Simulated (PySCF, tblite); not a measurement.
# C₄H₃O₃S₃−: tautomers

Wanted: tautomers for C₄H₃O₃S₃− (`O=S(=O)([O-])c1cc(S)cs1`).

Computed with tblite 0.8.0 and PySCF 2.14.0 and routines of our own; the level stands in each step. Atoms count from 0.

### Step 1. The starting structure

13 atoms, charge -1, multiplicity 1; geometry from: start built from the parent or by distance geometry.

### Step 2. Geometry optimisation with GFN2-xTB

Job settings and geometry (Å):

```
{"job": {"kind": "relax", "xc": "GFN2-xTB", "basis": "xTB"}, "charge": -1, "multiplicity": 1}
O     -2.849100     1.378400     0.407000
S     -2.522100    -0.002400    -0.053200
O     -3.187400    -1.075800     0.790200
O     -3.078000    -0.129100    -1.643300
C     -0.782000    -0.310600     0.019900
C      0.153700     0.554100     0.422300
C      1.455800     0.153600     0.375300
S      2.856700     1.203500     0.925800
C      1.686500    -1.120500    -0.089800
S      0.025700    -1.910900    -0.541400
H     -0.113500     1.567600     0.798300
H      3.724500     1.292300    -0.147000
H      2.620600    -1.599200    -0.178100
```

Command:

```console
OMP_NUM_THREADS=1 python redox_run.py task.json out
```

This one command runs all jobs of the session in turn.

Standard output:

```text
step      E/eV     max force
  0    -875.91955    7.068
  1    -877.32733    3.109
  2    -877.50092    4.816
  3    -877.66481    1.086
  4    -877.70869    0.620
  5    -877.77630    0.576
  6    -877.81652    0.735
  7    -877.86218    0.554
  8    -877.88908    0.389
  9    -877.90691    0.343
 10    -877.91474    0.228
 11    -877.91959    0.212
 12    -877.92402    0.189
 13    -877.92826    0.190
 14    -877.93083    0.128
 15    -877.93236    0.112
 16    -877.93358    0.115
 17    -877.93464    0.088
 18    -877.93562    0.090
 19    -877.93692    0.108
 20    -877.93894    0.134
 21    -877.94172    0.162
 22    -877.94443    0.133
 23    -877.94615    0.087
 24    -877.94724    0.092
 25    -877.94866    0.114
 26    -877.95068    0.146
 27    -877.95264    0.123
 28    -877.95395    0.074
 29    -877.95477    0.086
 30    -877.95548    0.082
 31    -877.95631    0.078
 32    -877.95726    0.089
 33    -877.95837    0.089
 34    -877.95966    0.114
 35    -877.96094    0.104
 36    -877.96189    0.092
 37    -877.96252    0.065
 38    -877.96314    0.063
 39    -877.96401    0.083
 40    -877.96508    0.091
 41    -877.96606    0.101
 42    -877.96693    0.123
 43    -877.96791    0.104
 44    -877.96943    0.127
 45    -877.97128    0.097
 46    -877.97230    0.082
 47    -877.97329    0.127
 48    -877.97430    0.107
 49    -877.97543    0.097
 50    -877.97693    0.075
 51    -877.97783    0.096
 52    -877.97899    0.107
 53    -877.98038    0.101
 54    -877.98232    0.144
 55    -877.98490    0.175
 56    -877.98780    0.142
 57    -877.99073    0.119
 58    -877.99139    0.081
 59    -877.99260    0.074
 60    -877.99304    0.084
 61    -877.99370    0.066
 62    -877.99452    0.066
 63    -877.99496    0.068
 64    -877.99602    0.069
 65    -877.99655    0.048
 66    -877.99676    0.045
 67    -877.99683    0.024
 68    -877.99693    0.025
 69    -877.99721    0.041
 70    -877.99763    0.048
 71    -877.99811    0.060
 72    -877.99858    0.063
 73    -877.99898    0.055
 74    -877.99936    0.041
 75    -877.99971    0.035
 76    -877.99982    0.089
 77    -878.00002    0.034
 78    -878.00012    0.022
 79    -878.00025    0.032
 80    -878.00042    0.045
 81    -878.00061    0.044
 82    -878.00077    0.043
 83    -878.00087    0.055
 84    -878.00098    0.049
 85    -878.00113    0.048
 86    -878.00127    0.026
 87    -878.00137    0.028
 88    -878.00150    0.025
 89    -878.00162    0.027
 90    -878.00182    0.027
 91    -878.00197    0.024
 92    -878.00203    0.010
 93    -878.00204    0.005
```

Along the way: (not every step is listed)

| step | energy from step 0 (eV) | largest force (eV/Å) |
| --- | --- | --- |
| 0 | 0.0000 | 7.0678 |
| 1 | -1.4078 | 3.1089 |
| 2 | -1.5814 | 4.8161 |
| 3 | -1.7453 | 1.0857 |
| 4 | -1.7891 | 0.6202 |
| 5 | -1.8568 | 0.5763 |
| 6 | -1.8970 | 0.7347 |
| 7 | -1.9426 | 0.5544 |
| 8 | -1.9695 | 0.3889 |
| 16 | -2.0140 | 0.1150 |
| 24 | -2.0277 | 0.0915 |
| 32 | -2.0377 | 0.0892 |
| 40 | -2.0455 | 0.0906 |
| 48 | -2.0548 | 0.1066 |
| 56 | -2.0683 | 0.1421 |
| 64 | -2.0765 | 0.0693 |
| 72 | -2.0790 | 0.0627 |
| 80 | -2.0809 | 0.0449 |
| 88 | -2.0820 | 0.0251 |
| 89 | -2.0821 | 0.0275 |
| 90 | -2.0823 | 0.0269 |
| 91 | -2.0824 | 0.0241 |
| 92 | -2.0825 | 0.0101 |
| 93 | -2.0825 | 0.0049 |

Close pairs (by a distance rule), those that changed most:

```csv
bond,before (Å),after (Å),change (Å)
S1–O3,1.689,1.456,-0.233
C4–S9,1.878,1.708,-0.171
C8–S9,1.894,1.732,-0.162
C6–S7,1.835,1.770,-0.065
S1–O2,1.519,1.455,-0.063
C5–C6,1.363,1.418,+0.055
S7–H11,1.383,1.332,-0.050
S1–C4,1.769,1.811,+0.042
```

The end geometry stands in the next job.

### Step 3. Infrared spectrum with GFN2-xTB

Job settings and geometry (Å):

```
{"job": {"kind": "ir", "xc": "GFN2-xTB", "basis": "xTB"}, "charge": -1, "multiplicity": 1}
O     -2.925818     1.172974     0.490098
S     -2.574010    -0.126260    -0.059292
O     -2.950676    -1.265121     0.765001
O     -2.845364    -0.287165    -1.480516
C     -0.764739    -0.156065     0.008160
C      0.124563     0.790021     0.388076
C      1.465252     0.344646     0.265539
S      2.855727     1.355562     0.688602
C      1.561043    -0.929088    -0.204752
S     -0.007656    -1.598820    -0.503903
H     -0.168903     1.761116     0.740349
H      3.772209     0.440189     0.377126
H      2.449593    -1.501017    -0.388535
```

Standard output:

```text
mode    cm-1     km/mol
  1     -13.4      0.74
  2      64.2      1.73
  3      67.5      0.43
  4     166.1     31.07
  5     191.7      6.83
  6     207.2      0.34
  7     270.1      8.42
  8     285.2      0.04
  9     316.6      2.58
 10     419.2      3.47
 11     451.6     18.65
 12     484.1     49.07
 13     509.9     49.05
 14     549.1    407.24
 15     557.2      3.93
 16     681.6     35.29
 17     693.3     10.73
 18     818.0     21.51
 19     818.4      7.54
 20     842.1      9.21
 21     852.3      7.53
 22     965.0     14.68
 23     993.8    379.11
 24    1075.9     30.03
 25    1131.8      0.25
 26    1169.8    502.98
 27    1176.1    451.50
 28    1313.4     26.53
 29    1454.4      5.81
 30    1543.3      7.51
 31    2423.1    114.14
 32    3143.2     13.78
 33    3151.3      5.13
ZPE 172.262  H(298)-E 202.232  G(298)-E 75.567 kJ/mol  S 424.84 J/(mol K)
```

Which atoms move in the most intense modes:

```
cm⁻¹  km/mol                               atoms
 484    49.1  O3 34 %, O2 32 %, S1 19 %, O0 12 %
 510    49.0  C6 23 %, C4 20 %, O0 15 %, S1 12 %
 549   407.2  S1 48 %, O0 13 %, O2 13 %, O3 13 %
 682    35.3           S9 32 %, C5 26 %, C4 18 %
 994   379.1  C4 23 %, O3 19 %, O2 18 %, O0 15 %
1170   503.0           S1 44 %, O3 30 %, O2 26 %
1176   451.5           S1 43 %, O0 38 %, O2 11 %
2423   114.1                            H11 97 %
```

### Step 4. Relaxing the molecule at PBE0-D3(BJ)/def2-SVP

Settings changed since step 3:

```diff
@@ -1,2 +1,2 @@
-{"job": {"kind": "ir", "xc": "GFN2-xTB", "basis": "xTB"}, "charge": -1, "multiplicity": 1}
+{"job": {"xc": "PBE0", "basis": "def2-SVP", "d3": "d3bj", "grid": 1, "kind": "geom"}, "charge": -1, "multiplicity": 1}
 O     -2.925818     1.172974     0.490098
```

Standard output:

```text
step   0  E = -1572.99465355  max force = 0.022514
step   1  E = -1572.99790314  max force = 0.007222
step   2  E = -1572.99821244  max force = 0.001705
step   3  E = -1572.99823260  max force = 0.000428
step   4  E = -1572.99823392  max force = 0.000120
optimisation converged
```

Wall time 3.6 min (1 thread of Intel Xeon at 2.50GHz, shared host).

Step by step:

```
step  energy from step 0 (eV)  largest force component (eV/Å)
   0                   0.0000                          1.1577
   1                  -0.0884                          0.3714
   2                  -0.0968                          0.0877
   3                  -0.0974                          0.0220
   4                  -0.0974                          0.0062
```

Distances of close pairs at the start and the end, largest changes first:

```
  bond  before (Å)  after (Å)  change (Å)
 O0–S1       1.454      1.474      +0.021
S7–H11       1.332      1.349      +0.017
C8–H12       1.073      1.090      +0.017
 S1–O2       1.455      1.472      +0.017
 S1–O3       1.456      1.472      +0.016
C5–H10       1.074      1.090      +0.016
 C4–C5       1.353      1.369      +0.016
 C4–S9       1.708      1.722      +0.014
```

The final coordinates are the input of the step that follows.

```
                         at the end point                value
  point group (found at 0.08 Å tolerance)                   C1
rotational constants (GHz, main isotopes)  1.865, 0.511, 0.435
```

### Step 5. Single point (C4H3O3S3−): M06-2X/ma-def2-SVP

Geometry: PBE0-D3(BJ)/def2-SVP.

Job settings and geometry (Å):

```
{"job": {"kind": "sp", "xc": "M06-2X", "basis": "ma-def2-SVP", "grid": 3}, "charge": -1, "multiplicity": 1}
O     -2.822926     1.212078     0.502112
S     -2.579264    -0.131439    -0.054161
O     -3.010482    -1.252423     0.797360
O     -2.901750    -0.287112    -1.482167
C     -0.768267    -0.244961    -0.019550
C      0.100950     0.739732     0.365323
C      1.467214     0.337701     0.257304
S      2.778713     1.440732     0.700285
C      1.605753    -0.947348    -0.208569
S      0.067751    -1.666755    -0.513167
H     -0.263232     1.707998     0.709320
H      3.791187     0.596146     0.413717
H      2.528344    -1.500700    -0.381205
```

Standard output:

```text
coarse grid: 62624 points
cycle   1  E = -1573.3653674564  dE =  2.723e+00  |g| = 1.178e+00  |ddm| = 8.340e+00
cycle   2  E = -1573.1629310621  dE =  2.024e-01  |g| = 1.616e+00  |ddm| = 1.095e+01
cycle   3  E = -1573.6477146355  dE = -4.848e-01  |g| = 1.238e-01  |ddm| = 6.069e+00
cycle   4  E = -1573.6500786173  dE = -2.364e-03  |g| = 8.414e-02  |ddm| = 8.678e-01
cycle   5  E = -1573.6519430275  dE = -1.864e-03  |g| = 1.465e-02  |ddm| = 2.424e-01
cycle   6  E = -1573.6519951695  dE = -5.214e-05  |g| = 5.493e-03  |ddm| = 5.169e-02
cycle   7  E = -1573.6520036950  dE = -8.526e-06  |g| = 1.328e-03  |ddm| = 2.347e-02
final grid: 184784 points
cycle   8  E = -1573.6524257170  dE = -4.857e-06  |g| = 1.996e-03  |ddm| = 7.617e-02
cycle   9  E = -1573.6524257713  dE = -5.432e-08  |g| = 2.016e-03  |ddm| = 1.614e-02
cycle  10  E = -1573.6524268040  dE = -1.033e-06  |g| = 4.549e-04  |ddm| = 8.205e-03
cycle  11  E = -1573.6524268554  dE = -5.131e-08  |g| = 1.041e-04  |ddm| = 1.382e-03
cycle  12  E = -1573.6524268585  dE = -3.107e-09  |g| = 5.662e-05  |ddm| = 4.626e-04
converged SCF energy = -1573.6524268585
```

Wall time 74 s (1 thread of Intel Xeon at 2.50GHz, shared host).

### Step 6. Single point (C4H3O3S3−): M06-2X/ma-def2-SVP in 1,4-dioxane

Geometry: PBE0-D3(BJ)/def2-SVP.

Settings changed since step 5:

```diff
@@ -1,2 +1,2 @@
-{"job": {"kind": "sp", "xc": "M06-2X", "basis": "ma-def2-SVP", "grid": 3}, "charge": -1, "multiplicity": 1}
+{"job": {"kind": "sp", "xc": "M06-2X", "basis": "ma-def2-SVP", "grid": 3, "solvent": "1,4-dioxane"}, "charge": -1, "multiplicity": 1}
 O     -2.822926     1.212078     0.502112
```

Standard output:

```text
final grid: 184784 points
cycle   1  E = -1573.7026611996  dE = -1.220e-03  |g| = 3.300e-02  |ddm| = 7.782e-01
cycle   2  E = -1573.7024790647  dE =  1.821e-04  |g| = 4.296e-02  |ddm| = 2.349e-01
cycle   3  E = -1573.7029790451  dE = -5.000e-04  |g| = 5.247e-03  |ddm| = 9.838e-02
cycle   4  E = -1573.7029854909  dE = -6.446e-06  |g| = 2.039e-03  |ddm| = 1.586e-02
cycle   5  E = -1573.7029864910  dE = -1.000e-06  |g| = 7.478e-04  |ddm| = 6.701e-03
cycle   6  E = -1573.7029866545  dE = -1.634e-07  |g| = 1.776e-04  |ddm| = 5.165e-03
cycle   7  E = -1573.7029866642  dE = -9.778e-09  |g| = 6.867e-05  |ddm| = 8.826e-04
converged SCF energy = -1573.7029866642
```

It took 73 s on 1 thread of Intel Xeon at 2.50GHz, shared host; peak memory 0.79 GiB.

### Step 7. Single point (C₄H₃O₃S₃−): M06-2X/ma-def2-SVP in benzonitrile

Geometry: PBE0-D3(BJ)/def2-SVP.

Settings changed since step 6:

```diff
@@ -1,2 +1,2 @@
-{"job": {"kind": "sp", "xc": "M06-2X", "basis": "ma-def2-SVP", "grid": 3, "solvent": "1,4-dioxane"}, "charge": -1, "multiplicity": 1}
+{"job": {"kind": "sp", "xc": "M06-2X", "basis": "ma-def2-SVP", "grid": 3, "solvent": "benzonitrile"}, "charge": -1, "multiplicity": 1}
 O     -2.822926     1.212078     0.502112
```

Standard output:

```text
final grid: 184784 points
cycle   1  E = -1573.7468099035  dE = -5.390e-03  |g| = 5.895e-02  |ddm| = 1.480e+00
cycle   2  E = -1573.7466581740  dE =  1.517e-04  |g| = 6.825e-02  |ddm| = 4.269e-01
cycle   3  E = -1573.7479216169  dE = -1.263e-03  |g| = 1.035e-02  |ddm| = 1.502e-01
cycle   4  E = -1573.7479527068  dE = -3.109e-05  |g| = 5.088e-03  |ddm| = 4.734e-02
cycle   5  E = -1573.7479595574  dE = -6.851e-06  |g| = 1.555e-03  |ddm| = 2.092e-02
cycle   6  E = -1573.7479602171  dE = -6.597e-07  |g| = 3.226e-04  |ddm| = 8.965e-03
cycle   7  E = -1573.7479602513  dE = -3.423e-08  |g| = 1.246e-04  |ddm| = 1.509e-03
cycle   8  E = -1573.7479602564  dE = -5.027e-09  |g| = 5.646e-05  |ddm| = 6.328e-04
converged SCF energy = -1573.7479602564
```

Run time: 86 s. Hardware: 1 thread of Intel Xeon at 2.50GHz, shared host; peak memory 0.79 GiB.

### Step 8. Relaxing the molecule with GFN2-xTB

This step treats C4H3O3S3−, `O=S(=O)([O-])C1=CC(=S)CS1`.

Job settings and geometry (Å):

```
{"job": {"kind": "relax", "xc": "GFN2-xTB", "basis": "xTB"}, "charge": -1, "multiplicity": 1}
O      2.993500    -1.065400     0.718000
S      2.374000     0.040300    -0.069500
O      2.618400    -0.066800    -1.487700
O      2.618600     1.378700     0.489900
C      0.616900    -0.179900     0.130300
C     -0.154600     0.722900    -0.522600
C     -1.571100     0.450300    -0.311300
S     -2.817700     1.366100    -0.931600
C     -1.844300    -0.770800     0.560700
S     -0.232300    -1.419200     1.014800
H      0.226300     1.544000    -1.110000
H     -2.424200    -1.524000     0.002400
H     -2.412200    -0.475300     1.481100
```

Standard output:

```text
step      E/eV     max force
  0    -877.85431    3.089
  1    -878.02986    1.371
  2    -878.08032    0.694
  3    -878.10455    0.378
  4    -878.11738    0.275
  5    -878.12136    0.163
  6    -878.12381    0.133
  7    -878.12527    0.112
  8    -878.12736    0.134
  9    -878.12890    0.115
 10    -878.13017    0.113
 11    -878.13130    0.109
 12    -878.13254    0.119
 13    -878.13387    0.116
 14    -878.13545    0.152
 15    -878.13774    0.210
 16    -878.14143    0.213
 17    -878.14675    0.228
 18    -878.15335    0.229
 19    -878.16148    0.303
 20    -878.17258    0.487
 21    -878.18628    0.501
 22    -878.20023    0.383
 23    -878.19031    0.741
 24    -878.21324    0.192
 25    -878.21505    0.104
 26    -878.21665    0.105
 27    -878.21737    0.100
 28    -878.21838    0.092
 29    -878.21899    0.058
 30    -878.21949    0.047
 31    -878.21976    0.047
 32    -878.21989    0.030
 33    -878.21994    0.013
 34    -878.21997    0.013
 35    -878.21998    0.012
 36    -878.21999    0.007
```

Along the way: (not every step is listed)

| step | energy from step 0 (eV) | largest force (eV/Å) |
| --- | --- | --- |
| 0 | 0.0000 | 3.0891 |
| 1 | -0.1755 | 1.3714 |
| 2 | -0.2260 | 0.6939 |
| 3 | -0.2502 | 0.3784 |
| 4 | -0.2631 | 0.2745 |
| 5 | -0.2670 | 0.1630 |
| 6 | -0.2695 | 0.1332 |
| 7 | -0.2710 | 0.1122 |
| 8 | -0.2730 | 0.1343 |
| 10 | -0.2759 | 0.1132 |
| 12 | -0.2782 | 0.1185 |
| 14 | -0.2811 | 0.1524 |
| 16 | -0.2871 | 0.2135 |
| 18 | -0.2990 | 0.2291 |
| 20 | -0.3183 | 0.4873 |
| 22 | -0.3459 | 0.3832 |
| 24 | -0.3589 | 0.1924 |
| 26 | -0.3623 | 0.1046 |
| 28 | -0.3641 | 0.0916 |
| 30 | -0.3652 | 0.0473 |
| 31 | -0.3654 | 0.0472 |
| 32 | -0.3656 | 0.0301 |
| 33 | -0.3656 | 0.0135 |
| 34 | -0.3657 | 0.0128 |
| 35 | -0.3657 | 0.0124 |
| 36 | -0.3657 | 0.0071 |

Distances of close pairs at the start and the end, largest changes first:

```csv
bond,before (Å),after (Å),change (Å)
C8–S9,1.796,1.850,+0.054
C4–S9,1.743,1.693,-0.051
C5–C6,1.458,1.409,-0.049
S1–C4,1.782,1.814,+0.032
C8–H12,1.121,1.090,-0.032
C6–C8,1.525,1.497,-0.028
O0–S1,1.492,1.466,-0.026
S1–O3,1.471,1.449,-0.022
```

The final coordinates are the input of the step that follows.

(Part 1 of 2 ends here.)
